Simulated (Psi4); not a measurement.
# GeSiH3ClO (SMILES Cl[SiH]1[O][GeH2]1): CAM-B3LYP/def2-SVP (ints tolerance 1e-10, sweep point 5), part 2 of 2

Psi4 1.11.

## 3. The triplet at the same level

The input, calc.py:

```python
import psi4

psi4.set_memory('1600 MB')
psi4.set_num_threads(1)
psi4.set_output_file('psi4.out', False)

molecule = psi4.geometry("""
0 3
Cl     1.78900372    -4.70315038     1.23909342
Si    -0.50890325    -1.96191366    -0.19237412
O      0.75551250     0.02494438    -2.18716902
Ge     0.08465973     2.17866525     0.61775147
H     -2.90639878    -3.19722763    -0.91538333
H     -1.70113146     4.29742618    -0.24226289
H      2.60309774     3.23256551     1.59398399
units bohr
symmetry c1
""")

options = {'reference': 'uks', 'puream': True, 'scf_type': 'direct', 'dft_radial_points': 99, 'dft_spherical_points': 590, 'ints_tolerance': 1e-10, 'maxiter': 100}
psi4.set_options(options)

e = psi4.energy('cam-b3lyp/def2-SVP', molecule=molecule)
print(f'total energy {e:.8f} hartree = {e * 27.211386:.5f} eV')
```

The run is started by

```console
$ python calc.py
```

psi4.out:

```text
Psi4 1.11 release

   => Loading Basis Set <=

    Name: DEF2-SVP
    Role: ORBITAL
    Keyword: BASIS

         ---------------------------------------------------------
                                   SCF
                              UKS Reference
                        1 Threads,   1525 MiB Core
         ---------------------------------------------------------

  ==> Geometry <==

    Molecular point group: c1
    Full point group: C1

    Geometry (in Bohr), charge = 0, multiplicity = 3:

       Center              X                  Y                   Z               Mass
    ------------   -----------------  -----------------  -----------------  -----------------
         CL           1.374312745525    -4.359712489817     0.924318963638    34.968852682000
         SI          -0.923594224475    -1.618475769817    -0.507148576362    27.976926534650
         O            0.340821525525     0.368382270183    -2.501943476362    15.994914619570
         GE          -0.330031244475     2.522103140183     0.302977013638    73.921177761000
         H           -3.321089754475    -2.853789739817    -1.230157786362     1.007825032230
         H           -2.115822434475     4.640864070183    -0.557037346362     1.007825032230
         H            2.188406765525     3.576003400183     1.279209533638     1.007825032230

  Running in c1 symmetry.

  Rotational constants: A =      0.27191  B =      0.04407  C =      0.04140 [cm^-1]
  Rotational constants: A =   8151.62440  B =   1321.09244  C =   1241.01501 [MHz]
  Nuclear repulsion =  422.338159477213594

  Charge       = 0
  Multiplicity = 3
  Electrons    = 74
  Nalpha       = 38
  Nbeta        = 36

  ==> Algorithm <==

  SCF Algorithm Type is DIRECT.
  DIIS enabled.
  MOM disabled.
  Fractional occupation disabled.
  Guess Type is SAD.
  Energy threshold   = 1.00e-06
  Density threshold  = 1.00e-06
  Integral threshold = 1.00e-10

  ==> Primary Basis <==

  Basis Set: DEF2-SVP
    Blend: DEF2-SVP
    Number of shells: 43
    Number of basis functions: 97
    Number of Cartesian functions: 103
    Spherical Harmonics?: true
    Max angular momentum: 2

  ==> DFT Potential <==

   => LibXC <=

    Version 7.1.2

   => Composite Functional: CAM-B3LYP <=

    CAM-B3LYP Hyb-GGA Exchange-Correlation Functional

    Deriv               =              1
    GGA                 =           TRUE
    Meta                =          FALSE

    Exchange Hybrid     =           TRUE
    MP2 Hybrid          =          FALSE

   => Exchange Functionals <=

    0.3500         Becke 88 [omega = 0.3300]
    0.4600   Short-range recipe for B88 functional - erf [omega = 0.3300]

   => Exact (HF) Exchange <=

    0.4600            HF,LR [omega = 0.3300]
    0.1900               HF

   => Correlation Functionals <=

    0.1900   Vosko, Wilk & Nusair (VWN5)
    0.8100   Lee, Yang & Parr

   => LibXC Density Thresholds  <==

    XC_HYB_GGA_XC_CAM_B3LYP:  1.00E-14

   => Molecular Quadrature <=

    Radial Scheme          =       TREUTLER
    Pruning Scheme         =           NONE
    Nuclear Scheme         =       TREUTLER

    Blocking Scheme        =         OCTREE
    BS radius alpha        =              1
    Pruning alpha          =              1
    Radial Points          =             99
    Spherical Points       =            590
    Total Points           =         385103
    Total Blocks           =           2799
    Max Points             =            256
    Max Functions          =             90
    Weights Tolerance      =       1.00E-15

   => Loading Basis Set <=

    Name: (DEF2-SVP AUX)
    Role: JKFIT
    Keyword: DF_BASIS_SCF

  Starting with a DF guess...

  ==> Integral Setup <==

  DFHelper Memory: AOs need 0.133 GiB; user supplied 0.381 GiB.
  SCF_SUBTYPE=INCORE selected. In-core MEM_DF algorithm will be used.
  Using in-core AOs.

  ==> MemDFJK: Density-Fitted J/K Matrices <==

    J tasked:                   Yes
    K tasked:                   Yes
    wK tasked:                  Yes
    Omega:                3.300E-01
    Memory [MiB]:               390
    Algorithm:                 Core
    Schwarz Cutoff:           1E-10
    Mask sparsity (%):       7.3759
    Fitting Condition:        1E-10

   => Auxiliary Basis Set <=

  Basis Set: (DEF2-SVP AUX)
    Blend: DEF2-UNIVERSAL-JKFIT
    Number of shells: 179
    Number of basis functions: 653
    Number of Cartesian functions: 834
    Spherical Harmonics?: true
    Max angular momentum: 5

  Cached 100.0% of DFT collocation blocks in 0.736 [GiB].

  Minimum eigenvalue in the overlap matrix is 8.1579812575E-03.
  Reciprocal condition number of the overlap matrix is 1.8299848911E-03.
    Using symmetric orthogonalization.

  ==> Pre-Iterations <==

  SCF Guess: Superposition of Atomic Densities via on-the-fly atomic UHF (no occupation information).

   -------------------------
    Irrep   Nso     Nmo
   -------------------------
     A         97      97
   -------------------------
    Total      97      97
   -------------------------

  ==> Iterations <==

                           Total Energy        Delta E     RMS |[F,P]|

   @DF-UKS iter SAD: -2899.88057348656594   -2.89988e+03   0.00000e+00
   @DF-UKS iter   1: -2901.30084798097778   -1.42027e+00   2.58330e-02 ADIIS/DIIS
   @DF-UKS iter   2: -2892.55326339322392    8.74758e+00   6.93585e-02 ADIIS/DIIS
   @DF-UKS iter   3: -2902.90614903458481   -1.03529e+01   1.06943e-02 ADIIS/DIIS
   @DF-UKS iter   4: -2903.15364111034069   -2.47492e-01   2.38883e-03 ADIIS/DIIS
   @DF-UKS iter   5: -2903.17195826879197   -1.83172e-02   1.52679e-03 ADIIS/DIIS
   @DF-UKS iter   6: -2903.18341998521510   -1.14617e-02   3.32540e-04 ADIIS/DIIS
   @DF-UKS iter   7: -2903.18546440786395   -2.04442e-03   1.56700e-04 ADIIS/DIIS
   @DF-UKS iter   8: -2903.18650707068628   -1.04266e-03   1.00638e-04 ADIIS/DIIS
   @DF-UKS iter   9: -2903.18706367879440   -5.56608e-04   5.63771e-05 DIIS
   @DF-UKS iter  10: -2903.18732090907633   -2.57230e-04   3.03398e-05 DIIS
   @DF-UKS iter  11: -2903.18739299949902   -7.20904e-05   1.05985e-05 DIIS
   @DF-UKS iter  12: -2903.18740039421755   -7.39472e-06   4.19076e-06 DIIS
   @DF-UKS iter  13: -2903.18740113659624   -7.42379e-07   1.59694e-06 DIIS
   @DF-UKS iter  14: -2903.18740124035685   -1.03761e-07   6.19769e-07 DIIS

  DF guess converged.

  ==> DirectJK: Integral-Direct J/K Matrices <==

    J tasked:                  Yes
    K tasked:                  Yes
    wK tasked:                 Yes
    Omega:               3.300E-01
    Integrals threads:           1
    Screening Type:           CSAM
    Screening Cutoff:        1E-10
    Incremental Fock:           No

   @UKS iter  15: -2903.18733303458794   -2.90319e+03   1.54757e-06 DIIS
   @UKS iter  16: -2903.18733305204341   -1.74555e-08   3.10866e-07 DIIS
  Energy and wave function converged.

  ==> Post-Iterations <==

   Electrons on quadrature grid:
      Nalpha   =   37.9999997618 ; deviation = -2.382e-07
      Nbeta    =   35.9999998817 ; deviation = -1.183e-07
      Ntotal   =   73.9999996435 ; deviation = -3.565e-07

   @Spin Contamination Metric:   6.237434073E-03
   @S^2 Expected:                2.000000000E+00
   @S^2 Observed:                2.006237434E+00
   @S   Expected:                1.000000000E+00
   @S   Observed:                1.000000000E+00

    Orbital Energies [Eh]
    ---------------------

    Alpha Occupied:

       1A   -398.802786     2A   -101.581551     3A    -66.249026
       4A    -49.864119     5A    -44.401171     6A    -44.399798
       7A    -44.398945     8A    -19.255129     9A     -9.538196
      10A     -7.305419    11A     -7.300162    12A     -7.299121
      13A     -6.325747    14A     -5.421371    15A     -4.503513
      16A     -4.501057    17A     -4.497209    18A     -3.785586
      19A     -3.783223    20A     -3.780596    21A     -1.328674
      22A     -1.326692    23A     -1.324314    24A     -1.321246
      25A     -1.319470    26A     -1.091872    27A     -0.921551
      28A     -0.663773    29A     -0.614055    30A     -0.515946
      31A     -0.503886    32A     -0.482745    33A     -0.441540
      34A     -0.424739    35A     -0.402362    36A     -0.397108
      37A     -0.361936    38A     -0.170601

    Alpha Virtual:

      39A      0.012231    40A      0.042263    41A      0.088217
      42A      0.101969    43A      0.144076    44A      0.182661
      45A      0.192080    46A      0.239359    47A      0.268764
      48A      0.321163    49A      0.386180    50A      0.401375
      51A      0.417555    52A      0.427073    53A      0.437695
      54A      0.450063    55A      0.478711    56A      0.500929
      57A      0.559979    58A      0.568742    59A      0.602137
      60A      0.623868    61A      0.692123    62A      0.732924
      63A      0.779627    64A      0.808583    65A      0.844628
      66A      0.847622    67A      0.867072    68A      0.912452
      69A      0.929203    70A      0.987298    71A      1.028747
      72A      1.036105    73A      1.068149    74A      1.130278
      75A      1.152393    76A      1.222098    77A      1.356509
      78A      1.503409    79A      1.540000    80A      1.620215
      81A      1.641592    82A      1.658989    83A      1.708255
      84A      1.808415    85A      1.932300    86A      2.025467
      87A      2.160995    88A      2.412971    89A      2.437456
      90A      2.544600    91A      2.646651    92A      2.686123
      93A      2.768929    94A      2.787162    95A      2.811545
      96A      2.929607    97A      3.175263

    Beta Occupied:

       1A   -398.801442     2A   -101.580739     3A    -66.246259
       4A    -49.863186     5A    -44.399214     6A    -44.398536
       7A    -44.398415     8A    -19.245767     9A     -9.537379
      10A     -7.304166    11A     -7.298728    12A     -7.298384
      13A     -6.323243    14A     -5.417751    15A     -4.501017
      16A     -4.496515    17A     -4.496281    18A     -3.781929
      19A     -3.778603    20A     -3.777006    21A     -1.325341
      22A     -1.322745    23A     -1.321952    24A     -1.317673
      25A     -1.316155    26A     -1.069620    27A     -0.916115
      28A     -0.623918    29A     -0.594247    30A     -0.495981
      31A     -0.483859    32A     -0.461085    33A     -0.429344
      34A     -0.407355    35A     -0.395951    36A     -0.386262

    Beta Virtual:

      37A     -0.144497    38A      0.025082    39A      0.033896
      40A      0.061286    41A      0.102917    42A      0.111128
      43A      0.152147    44A      0.192553    45A      0.206256
      46A      0.248800    47A      0.286698    48A      0.323866
      49A      0.405451    50A      0.412076    51A      0.431854
      52A      0.444106    53A      0.458840    54A      0.469558
      55A      0.497268    56A      0.520851    57A      0.577131
      58A      0.583679    59A      0.612137    60A      0.634877
      61A      0.699363    62A      0.750468    63A      0.793757
      64A      0.818844    65A      0.851372    66A      0.857799
      67A      0.872985    68A      0.925607    69A      0.940386
      70A      0.998738    71A      1.034772    72A      1.040806
      73A      1.076525    74A      1.151741    75A      1.159903
      76A      1.232917    77A      1.364415    78A      1.513169
      79A      1.550438    80A      1.634456    81A      1.653970
      82A      1.671273    83A      1.719943    84A      1.818242
      85A      1.943104    86A      2.035800    87A      2.174182
      88A      2.424077    89A      2.453374    90A      2.560455
      91A      2.652411    92A      2.698775    93A      2.785770
      94A      2.800967    95A      2.824196    96A      2.953133
      97A      3.193974

    Final Occupation by Irrep:
              A
    DOCC [    36 ]
    SOCC [     2 ]
    NA   [    38 ]
    NB   [    36 ]

  @UKS Final Energy: -2903.18733305204341

   => Energetics <=

    Nuclear Repulsion Energy =            422.3381594772135941
    One-Electron Energy =               -4877.0817266584399476
    Two-Electron Energy =                1658.0829981952056187
    DFT Exchange-Correlation Energy =    -106.5267640660227642
    Empirical Dispersion Energy =           0.0000000000000000
    VV10 Nonlocal Energy =                  0.0000000000000000
    Total Energy =                      -2903.1873330520434138

  UHF NO Occupations:
  HONO-2 :   36  A 1.9979173
  HONO-1 :   37  A 1.0000000
  HONO-0 :   38  A 1.0000000
  LUNO+0 :   39  A 0.0020827
  LUNO+1 :   40  A 0.0003923
  LUNO+2 :   41  A 0.0003211
  LUNO+3 :   42  A 0.0001014

Computation Completed

Properties will be evaluated at   0.000000,   0.000000,   0.000000 [a0]

Properties computed using the SCF density matrix

 Multipole Moments:

 ------------------------------------------------------------------------------------
     Multipole            Electronic (a.u.)      Nuclear  (a.u.)        Total (a.u.)
 ------------------------------------------------------------------------------------

 L = 1.  Multiply by 2.5417464519 to convert [e a0] to [Debye]
 Dipole X            :          0.2568212           -0.6499355           -0.3931143
 Dipole Y            :          7.8121395           -7.7563367            0.0558028
 Dipole Z            :          2.3821057           -2.2149267            0.1671791
 Magnitude           :                                                    0.4308151

 ------------------------------------------------------------------------------------

	total time  =         26 seconds =       0.43 minutes
```

Standard output:

```text
total energy -2903.18733305 hartree = -78999.75115 eV
```

Run time: 27 s. Hardware: 1 thread of INTEL XEON PLATINUM 8581C at 2.10GHz (Emerald Rapids), shared host; peak memory 1.1 GiB.

## 4. What came out

This closing draws on all 2 parts.

Level: CAM-B3LYP/def2-SVP (ints tolerance 1e-10, sweep point 5).

| quantity | value |
| --- | --- |
| singlet: total energy | -2903.32529 Eh |
| singlet: dipole moment | 2.13 D |
| singlet: HOMO energy | -8.34 eV |
| singlet: LUMO energy | -0.17 eV |
| singlet: HOMO–LUMO gap | 8.16 eV |
| triplet: total energy | -2903.18733 Eh |
| triplet: dipole moment | 1.10 D |
| triplet: HOMO energy (highest over α and β) | -4.64 eV |
| triplet: LUMO energy (lowest over α and β) | -3.93 eV |
| triplet: ⟨S²⟩ | 2.006 |
| vertical energy of the triplet above the singlet | 3.754 eV |

**Reading.** At this shape the triplet lies 3.75 eV (362 kJ/mol) above the singlet.
